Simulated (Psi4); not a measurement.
# BBr2F (dibromofluoroborane) at r2SCAN/cc-pVDZ

What is the vertical singlet–triplet gap of BBr2F (dibromofluoroborane) at r2SCAN/cc-pVDZ? 

Program for the calculation: Psi4 1.11.

1 further run of the same task is left out (it didn't finish).

### 1 The molecule

The species is BBr2F (4 atoms), meant as a singlet with charge 0. As SMILES, `FB(Br)Br`. The coordinates come from a PBE0-D4/def2-TZVP relaxation.

Bond lengths: F1–B2 1.307 Å, B2–Br3 1.901 Å, B2–Br4 1.901 Å. Angles: F1–B2–Br3 119.1°, F1–B2–Br4 119.1°, Br3–B2–Br4 121.7°.

### 2 Energy and gradient at r2SCAN/cc-pVDZ

Input file job.in:

```
memory 2200 mb

molecule molecule1 {
  0 1
  F      1.316550     0.465960     0.364370
  B      0.123960     0.043770     0.034160
  Br    -0.483040    -1.629420     0.701450
  Br    -0.957470     1.119690    -1.099980
  symmetry c1
  no_reorient
  no_com
}

set {
  puream               true
  e_convergence        1e-09
  d_convergence        1e-08
  scf_type             pk
  dft_radial_points    99
  dft_spherical_points 590
}

e_tot, wfn = gradient("r2scan/cc-pVDZ", return_wfn=True)
oeprop(wfn, "WIBERG_LOWDIN_INDICES", "QUADRUPOLE", "MULLIKEN_CHARGES", title="R2SCAN")
```

On the command line:

```console
$ psi4 -i job.in -o job.out -n 1
```

job.out:

```text
[...]
  Running in c1 symmetry.
[...]
  Nuclear repulsion =  430.663016420337158
[...]
  Multiplicity = 1
[...]
  Nalpha       = 42
  Nbeta        = 42
[...]
    Number of basis functions: 82
[...]
   @RKS iter   1: -5272.73392240816793   -2.50599e+00   1.07338e-02 DIIS/ADIIS
[...]
   @RKS iter  11: -5272.99910774582895   -8.18545e-12   1.40718e-09 DIIS
[...]
  @RKS Final Energy: -5272.99910774582895
   => Energetics <=
    Nuclear Repulsion Energy =            430.6630164203371578
    One-Electron Energy =               -8194.4209023491148400
    Two-Electron Energy =                2687.8603508263595359
    DFT Exchange-Correlation Energy =    -197.1015726434104351
    Empirical Dispersion Energy =           0.0000000000000000
    VV10 Nonlocal Energy =                  0.0000000000000000
    Total Energy =                      -5272.9991077458289510
[...]
  -Total Gradient:
     Atom            X                  Y                   Z
    ------   -----------------  -----------------  -----------------
       1       -0.014862844925    -0.005253809856    -0.004102553472
       2        0.012004448625     0.004225407983     0.003297434810
       3        0.000933360688     0.002892097105    -0.001196575157
       4        0.001760424163    -0.001921941175     0.001956171924
[...]
 Multipole Moments:
 ------------------------------------------------------------------------------------
     Multipole            Electronic (a.u.)      Nuclear  (a.u.)        Total (a.u.)
 ------------------------------------------------------------------------------------
 L = 1.  Multiply by 2.5417464519 to convert [e a0] to [Debye]
 Dipole X            :         71.6644596          -71.7134057           -0.0489461
 Dipole Y            :         25.3579256          -25.3753558           -0.0174302
 Dipole Z            :         19.8254980          -19.8391386           -0.0136406
 Magnitude           :                                                    0.0537178
 L = 2.  Multiply by 1.3450342976 to convert [e a0^2] to [Debye ang]
 Quadrupole XX       :       -234.7383577          199.7269455          -35.0114122
 Quadrupole XY       :         15.3976373          -15.8074748           -0.4098375
[...]
  Mulliken Charges: (a.u.)
   Center  Symbol    Alpha    Beta     Spin     Total
       1     F     4.52116  4.52116  0.00000 -0.04232
       2     B     2.40302  2.40302  0.00000  0.19396
       3    BR    17.53791 17.53791  0.00000 -0.07581
       4    BR    17.53791 17.53791  0.00000 -0.07583
   Total alpha = 42.00000, Total beta = 42.00000, Total charge =  0.00000
  Wiberg Bond Indices using Orthogonal Lowdin Orbitals:
[...]
```

Run time: 3.9 min. Hardware: 1 thread of AMD EPYC 7R43 (Zen 3), shared host; peak memory 1.6 GiB.

### 3 The triplet at the same level

Input file job.inp:

```
memory 2200 MB

molecule {
  0 3
  F      1.316550     0.465960     0.364370
  B      0.123960     0.043770     0.034160
  Br    -0.483040    -1.629420     0.701450
  Br    -0.957470     1.119690    -1.099980
  units angstrom
  symmetry c1
}

set {
  basis cc-pVDZ
  reference uks
  puream true
  e_convergence 1e-09
  d_convergence 1e-08
  scf_type pk
  dft_radial_points 99
  dft_spherical_points 590
  maxiter 100
}

energy_value, wavefunction = gradient('r2scan', return_wfn=True)
oeprop(wavefunction, 'QUADRUPOLE', 'DIPOLE', 'MAYER_INDICES', title='R2SCAN')
```

On the command line:

```console
$ psi4 job.inp job.out -n 1
```

job.out:

```text
[...]
  Running in c1 symmetry.
[...]
  Nuclear repulsion =  430.663016420337158
[...]
  Multiplicity = 3
[...]
  Nalpha       = 43
  Nbeta        = 41
[...]
    Number of basis functions: 82
[...]
   @UKS iter   1: -5272.54557846137232   -2.31764e+00   1.02997e-02 ADIIS/DIIS
[...]
   @UKS iter  15: -5272.79331866013763   -4.54747e-12   4.71482e-09 DIIS
[...]
   @S^2 Observed:                2.007763533E+00
[...]
  @UKS Final Energy: -5272.79331866013763
   => Energetics <=
    Nuclear Repulsion Energy =            430.6630164203371578
    One-Electron Energy =               -8193.0342763132739492
    Two-Electron Energy =                2686.6817717509820795
    DFT Exchange-Correlation Energy =    -197.1038305181824910
    Empirical Dispersion Energy =           0.0000000000000000
    VV10 Nonlocal Energy =                  0.0000000000000000
    Total Energy =                      -5272.7933186601376292
[...]
  -Total Gradient:
     Atom            X                  Y                   Z
    ------   -----------------  -----------------  -----------------
       1       -0.064440094896    -0.022830346456    -0.017868769138
       2        0.028051339919     0.009977194794     0.007848759111
       3        0.015679806364     0.021076889466    -0.004583063588
       4        0.020730999919    -0.008215581454     0.014609728174
[...]
 Multipole Moments:
 ------------------------------------------------------------------------------------
     Multipole            Electronic (a.u.)      Nuclear  (a.u.)        Total (a.u.)
 ------------------------------------------------------------------------------------
 L = 1.  Multiply by 2.5417464519 to convert [e a0] to [Debye]
 Dipole X            :         -2.6654573            2.0637667           -0.6016905
 Dipole Y            :         -0.9430320            0.7303475           -0.2126845
 Dipole Z            :         -0.7371843            0.5710683           -0.1661160
 Magnitude           :                                                    0.6594397
 L = 2.  Multiply by 1.3450342976 to convert [e a0^2] to [Debye ang]
 Quadrupole XX       :       -173.9387580          138.5536905          -35.3850676
 Quadrupole XY       :         36.8807588          -37.4532595           -0.5725007
[...]
```

Wall time 5.4 min (1 thread of AMD EPYC 7R43 (Zen 3), shared host); peak memory 1.6 GiB.

### 4 Summary of results

Level: r2SCAN/cc-pVDZ.

| quantity | value |
| --- | --- |
| singlet: total energy | -5272.99911 Eh |
| singlet: dipole moment | 0.14 D |
| singlet: HOMO energy | -7.55 eV |
| singlet: LUMO energy | -1.78 eV |
| singlet: HOMO–LUMO gap | 5.77 eV |
| singlet: largest force on an atom | 0.838 eV/Å |
| triplet: total energy | -5272.79332 Eh |
| triplet: dipole moment | 1.68 D |
| triplet: HOMO energy (highest over α and β) | -2.04 eV |
| triplet: ⟨S²⟩ | 2.008 |
| triplet: largest force on an atom | 3.634 eV/Å |
| vertical energy of the triplet above the singlet | 5.600 eV |

What this shows: At this shape the triplet lies 5.60 eV (129 kcal/mol) above the singlet. The largest force (singlet) is 0.84 eV/Å: the shape isn't a stationary point for this species at this level. Mulliken charges (singlet) run from -0.08 on Br4 to +0.19 on B2; they depend strongly on the basis.
